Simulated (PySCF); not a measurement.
# C₃H₈AsB: NMR shifts and electronic excitations

Wanted: the NMR shifts and electronic excitations of C₃H₈AsB (`C/C=C/B[AsH2]`), by calculation.

The runs use PySCF 2.14.0, with density-fitted response routines of our own; the level of theory stands in each step. All values are computed, except where a source is named. Atoms are numbered from 0 throughout.

### 1 Starting geometry

13 atoms, charge 0, multiplicity 1; geometry from: GFN2-xTB, normal-mode sample at 300 K. It lies 0.81 eV above the xTB minimum.

Bonds of the start (Å): C0–C1 1.47, C1–C2 1.31, C2–B3 1.55, B3–As4 1.95, C0–H5 1.16, C0–H6 1.18, C0–H7 1.20, C1–H8 1.13, C2–H9 1.14, B3–H10 1.25, As4–H11 1.64, As4–H12 1.53.

### 2 NMR shieldings: PBE0/pcSseg-1

What the job is given:

```
{"job": {"kind": "nmr", "xc": "PBE0", "basis": "pcSseg-1"}, "charge": 0, "multiplicity": 1}
C      2.303784     0.320292     0.314997
C      0.852282     0.338384     0.104407
C      0.153267    -0.471756    -0.650724
B     -1.380493    -0.321761    -0.819364
As    -2.715502     0.550408     0.307878
H      2.661295    -0.751180     0.053653
H      2.540848     0.507844     1.460494
H      2.947904     1.101972    -0.323814
H      0.350953     1.088198     0.792694
H      0.736661    -1.224239    -1.270327
H     -1.998148    -0.684992    -1.842358
H     -1.900534     0.570253     1.731842
H     -3.516997    -0.731988     0.539630
```

With the program's defaults for keys left out, this is: GIAO PBE0/pcSseg-1 NMR shielding, non-relativistic, gas phase.

Started as:

```sh
> OMP_NUM_THREADS=1 python probes_run.py task.json out
```

The driver reads the jobs from task.json and runs them one after another.

The program printed:

```text
coarse grid: 47832 points
cycle   1  E = -2379.0430599110  dE = -6.323e-01  |g| = 7.278e-01  |ddm| = 3.137e+00
cycle   2  E = -2379.0365185676  dE =  6.541e-03  |g| = 5.736e-01  |ddm| = 7.367e-01
cycle   3  E = -2379.0808532869  dE = -4.433e-02  |g| = 1.413e-01  |ddm| = 5.458e-01
cycle   4  E = -2379.0856010391  dE = -4.748e-03  |g| = 5.055e-02  |ddm| = 1.777e-01
cycle   5  E = -2379.0862300118  dE = -6.290e-04  |g| = 1.317e-02  |ddm| = 4.997e-02
cycle   6  E = -2379.0862813295  dE = -5.132e-05  |g| = 1.728e-03  |ddm| = 1.534e-02
cycle   7  E = -2379.0862822071  dE = -8.776e-07  |g| = 6.416e-04  |ddm| = 2.534e-03
final grid: 100888 points
cycle   8  E = -2379.0862709853  dE = -3.039e-08  |g| = 6.895e-04  |ddm| = 1.899e-03
cycle   9  E = -2379.0862709529  dE =  3.235e-08  |g| = 7.845e-04  |ddm| = 1.291e-03
cycle  10  E = -2379.0862711089  dE = -1.560e-07  |g| = 4.620e-05  |ddm| = 6.546e-04
cycle  11  E = -2379.0862711095  dE = -5.748e-10  |g| = 1.357e-05  |ddm| = 5.784e-05
converged SCF energy = -2379.0862711095

GIAO shielding tensors (ppm)
atom      isotropic    diamagn.    paramagn.     s11        s22        s33       span
  0 C      144.885     248.102    -103.217    130.967    135.066    168.622     37.655
  1 C       25.949     259.050    -233.100    -80.185      2.778    155.255    235.440
  2 C       43.627     255.508    -211.882    -62.998     40.526    153.352    216.350
  3 B       11.475     188.810    -177.336    -90.793      2.969    122.248    213.041
  4 As    1671.513    2878.703   -1207.190   1521.932   1633.719   1858.888    336.956
  5 H       27.594      27.673      -0.079     24.374     26.936     31.471      7.097
  6 H       27.063      26.421       0.642     23.537     26.144     31.507      7.970
  7 H       26.589      25.038       1.551     23.850     24.284     31.632      7.781
  8 H       23.878      33.499      -9.621     19.562     22.051     30.020     10.459
  9 H       23.785      30.504      -6.720     21.545     23.648     26.161      4.616
 10 H       22.621      27.864      -5.243     14.419     24.179     29.265     14.845
 11 H       26.543      28.531      -1.988     20.363     23.949     35.318     14.955
 12 H       27.715      28.424      -0.708     21.457     23.185     38.503     17.045
```

Wall time 34 s (1 thread, shared host).

Shifts follow as δ = σ(reference) − σ, with reference shieldings (ppm) from runs at the same level and on the same kind of geometry: ¹H TMS 31.72, ¹³C TMS 186.9, ¹¹B BF3·OEt2 100.1, ⁷⁵As AsH3 1989. The references are single molecules in the gas phase. Shifts against hydride references such as AlH4− lie on their own scale. Each atom is listed at this fixed geometry, with no averaging over motion; a spectrum would average atoms that exchange fast.

| atoms | environment | σ (ppm) | δ (ppm) |
| --- | --- | --- | --- |
| C1 | alkene CH | 25.9 | 161.0 |
| C2 | alkene CH | 43.6 | 143.3 |
| C0 | allylic methyl carbon | 144.9 | 42.0 |
| H10 | hydrogen on a boron bonded to C, As | 22.62 | 9.10 |
| H9 | hydrogen on an alkene CH | 23.78 | 7.93 |
| H8 | hydrogen on an alkene CH | 23.88 | 7.84 |
| H11 | hydrogen on an arsenic bonded to B | 26.54 | 5.17 |
| H7 | hydrogen on an allylic methyl carbon | 26.59 | 5.13 |
| H6 | hydrogen on an allylic methyl carbon | 27.06 | 4.65 |
| H5 | hydrogen on an allylic methyl carbon | 27.59 | 4.12 |
| H12 | hydrogen on an arsenic bonded to B | 27.72 | 4.00 |
| B3 | boron bonded to C, As, H | 11.5 | 88.6 |
| As4 | arsenic bonded to B, 2 H | 1672 | 317 |

The run also stored atomic charges by several schemes (e):

| atoms | Mulliken | IAO | Hirshfeld | ESP fit |
| --- | --- | --- | --- | --- |
| C0 | -0.31 | -0.37 | -0.10 | -0.60 |
| C1 | -0.20 | -0.05 | -0.01 | 0.29 |
| C2 | -0.31 | -0.27 | -0.13 | -0.55 |
| B3 | 0.27 | -0.09 | 0.07 | 0.27 |
| As4 | -0.25 | 0.13 | 0.05 | -0.24 |

Mayer bond orders: C0–C1 1.06, C1–C2 1.82, C2–B3 1.05, B3–As4 1.10.

The fields below are evaluated on a grid from the run's orbitals.

Frontier orbitals at PBE0/pcSseg-1, with the share of their density that lies nearest to each atom:

| orbital | energy (eV) | lies on |
| --- | --- | --- |
| HOMO | -7.02 | As4 52 %, B3 11 %, C2 8 % |
| LUMO | -1.95 | B3 41 %, C1 20 %, H10 8 % |

ELF in a plane through or near 6 of the atoms.

Ten even steps from ' ' (0.00) to '@' (1.00):
```
                                                        
                                                        
                                  ....                  
                                ++%%##::                
                ..            ..@@@@@@++::..            
            ..**##::    ++**  ..@@@@@@##==--::..        
            ==%%@@**  ::@@@@==  **@@@@====++++::..      
            ::##%%**..++@@@@##  ::**--==::==**--..      
            ::++##++****%%@@--  ..==::**++--**==..      
          ..==**--..@@==++==....==%%++--::++##==..      
          ..==####==%%++++%%++##==--%%**------::        
            ..--++--::--##==--@@::@@::==..              
              ..::..  ..++==++@@==::####::              
                      ==%%%%++++++@@@@@@%%..            
                      ##@@%%::  --@@@@@@@@++            
                      ==##**    ..%%@@@@@@--            
                        ....      --####--              
                                                        
                                                        
                                                        
```
The map spans 12.4 Å across and 9.0 Å up, centred on the molecule. Atoms in the plane (x, y in Å): C0 (-2.3, 0.2), C1 (-0.8, 0.2), C2 (0.0, -0.8), B3 (1.5, -0.8), As4 (2.7, 0.8), H10 (2.2, -1.8).

log10 of the density (e/Å³) in the same plane.

Ten even steps from '0' (-4.0) to '9' (1.7):
```
0000000000000000000000000000
0000000000000000011100000000
0000000000000011222221100000
0000000111111122334332210000
0000012222222223455443321000
0000123343334434566554432100
0000234555455654566665543200
0001234566566654566876543210
0001235677677754567996653210
0001345677779765566876553210
0001345677677776676665543200
0001234566567777796654432100
0000233454456777676654321000
0000122333456666667654211000
0000001222345554556543210000
0000000012234443445443210000
0000000001123322333332100000
0000000000011111222211000000
0000000000000000001000000000
0000000000000000000000000000
```
The map spans 12.4 Å across and 9.0 Å up, centred on the molecule. Atoms in the plane (x, y in Å): C0 (-2.3, 0.2), C1 (-0.8, 0.2), C2 (0.0, -0.8), B3 (1.5, -0.8), As4 (2.7, 0.8), H10 (2.2, -1.8).

On the surface of density 0.002 e/bohr³ the electrostatic potential runs from -0.71 V near As4 to 0.90 V near H7.

### 3 Ultraviolet spectrum: CAM-B3LYP/def2-SVPD

The job, as its differences from that of step 2:

```diff
@@ -1,2 +1,2 @@
-{"job": {"kind": "nmr", "xc": "PBE0", "basis": "pcSseg-1"}, "charge": 0, "multiplicity": 1}
+{"job": {"kind": "uv", "xc": "CAM-B3LYP", "basis": "def2-SVPD", "nstates": 5, "ntriplets": 2}, "charge": 0, "multiplicity": 1}
 C      2.303784     0.320292     0.314997
```

With the program's defaults for keys left out, this is: TDDFT CAM-B3LYP/def2-SVPD, vertical, gas phase, core orbitals frozen in the response.

The program printed:

```text
coarse grid: 47832 points
cycle   1  E = -2379.4250813078  dE = -4.975e-01  |g| = 3.148e-01  |ddm| = 5.285e+00
cycle   2  E = -2379.4391885942  dE = -1.411e-02  |g| = 2.399e-01  |ddm| = 8.730e-01
cycle   3  E = -2379.4509162852  dE = -1.173e-02  |g| = 4.660e-02  |ddm| = 3.721e-01
cycle   4  E = -2379.4514492526  dE = -5.330e-04  |g| = 2.295e-02  |ddm| = 1.069e-01
cycle   5  E = -2379.4515888101  dE = -1.396e-04  |g| = 5.032e-03  |ddm| = 3.974e-02
cycle   6  E = -2379.4515973247  dE = -8.515e-06  |g| = 9.950e-04  |ddm| = 1.041e-02
final grid: 100888 points
cycle   7  E = -2379.4515583706  dE = -3.183e-07  |g| = 8.572e-04  |ddm| = 7.071e-03
cycle   8  E = -2379.4515583621  dE =  8.481e-09  |g| = 9.927e-04  |ddm| = 3.022e-03
cycle   9  E = -2379.4515586081  dE = -2.460e-07  |g| = 8.489e-05  |ddm| = 1.515e-03
cycle  10  E = -2379.4515586113  dE = -3.244e-09  |g| = 5.017e-05  |ddm| = 2.290e-04
cycle  11  E = -2379.4515586125  dE = -1.123e-09  |g| = 1.401e-05  |ddm| = 1.533e-04
cycle  12  E = -2379.4515586126  dE = -8.185e-11  |g| = 1.417e-06  |ddm| = 4.487e-05
converged SCF energy = -2379.4515586126

Static polarisability (au): isotropic 91.921, principal 67.665 88.033 120.065

Singlet excitations
state   eV       nm        f      main configurations
  1   4.1844    296.3   0.09441   H->L 0.88
  2   5.2033    238.3   0.02811   H-2->L 0.62, H-1->L 0.25
  3   5.7451    215.8   0.21230   H-1->L 0.50, H-2->L 0.26, H-3->L 0.18
  4   6.1094    202.9   0.08916   H->L+1 0.56, H-3->L 0.24
  5   6.1652    201.1   0.01873   H-3->L 0.46, H->L+1 0.29, H-1->L 0.12

Triplet excitations (Tamm-Dancoff, eV): 3.3514 4.1385
```

Wall time 52 s (1 thread, shared host).

Frontier orbitals and where they lie:

| orbital | eV | atoms |
| --- | --- | --- |
| HOMO−3 | -10.80 | C2 21 %, B3 18 %, C1 14 % |
| HOMO−2 | -9.76 | B3 24 %, As4 24 %, C2 14 % |
| HOMO−1 | -9.58 | C2 22 %, C1 18 %, As4 17 % |
| HOMO | -8.23 | As4 54 %, B3 14 %, C2 9 % |
| LUMO | -0.84 | B3 36 %, C1 18 %, C2 14 % |
| LUMO+1 | 0.91 | B3 34 %, As4 22 %, H12 10 % |
| LUMO+2 | 1.43 | As4 38 %, H11 24 %, B3 12 % |

With each of the 5 states as a Gaussian band of 0.4 eV half-width at 1/e, the absorption peaks at 296 nm (ε 3,800), 213 nm (ε 11,000) L/(mol cm). Beyond the last state computed it falls off for lack of states. The curve at chosen wavelengths:

```tsv
nm	ε (L/mol/cm)
192	2405
198	5334
204	8518
210	10620
217	10392
223	8177
229	5490
235	3391
241	2078
247	1315
254	868
260	820
266	1094
272	1656
278	2387
284	3103
291	3679
297	3823
303	3637
309	3198
315	2623
321	2022
328	1394
334	962
340	637
346	407
```

Leading natural transition orbitals of singlet state 3: the hole lies on C2 36 %, C1 20 %, B3 13 %; the particle on B3 46 %, C1 17 %, H10 9 %.

Leading natural transition orbitals of singlet state 1: the hole lies on As4 46 %, B3 20 %, H10 7 %; the particle on B3 48 %, C1 15 %, H10 10 %.

Ground-state properties from the same run:

| property | computed |
| --- | --- |
| dipole moment (D) | 1.89 |
| polarisability (Å³) | 13.62 |
| HOMO–LUMO gap (eV) | 7.39 |
| −ε(HOMO) (eV) | 8.23 |

### 4 Results

```
                                   quantity                                               value
     ¹³C shifts against TMS (PBE0/pcSseg-1)                              161.0, 143.3, 42.0 ppm
      ¹H shifts against TMS (PBE0/pcSseg-1)  9.10, 7.93, 7.84, 5.17, 5.13, 4.65, 4.12, 4.00 ppm
¹¹B shifts against BF3·OEt2 (PBE0/pcSseg-1)                                            88.6 ppm
   ⁷⁵As shifts against AsH3 (PBE0/pcSseg-1)                                             317 ppm
                          surface potential                  -0.71 V near As4 to 0.90 V near H7
       lowest singlet (CAM-B3LYP/def2-SVPD)                         4.18 eV (296 nm), f = 0.094
                brightest of those computed                         state 3, 5.75 eV, f = 0.212
                             lowest triplet                                             3.35 eV
```

**Reading.** Shifts at one fixed geometry are not the observed spectrum, which averages over the motion. At PBE0/pcSseg-1: The largest span, 337 ppm, is at As4, where the paramagnetic term is -1207 ppm. At PBE0/pcSseg-1, counted by nearest atom on the grid, the HOMO lies on As4 52 %, B3 11 %, the LUMO on B3 41 %, C1 20 %. The lowest singlet, at 4.18 eV, is HOMO→LUMO 0.88 and is bright; the strongest absorption computed is state 3 at 5.75 eV. The lowest triplet lies 0.83 eV below the lowest singlet (triplets in Tamm-Dancoff, singlets in full TDDFT). Spin-orbit coupling is left out, which matters for shieldings and couplings at and beside the heavy atoms.
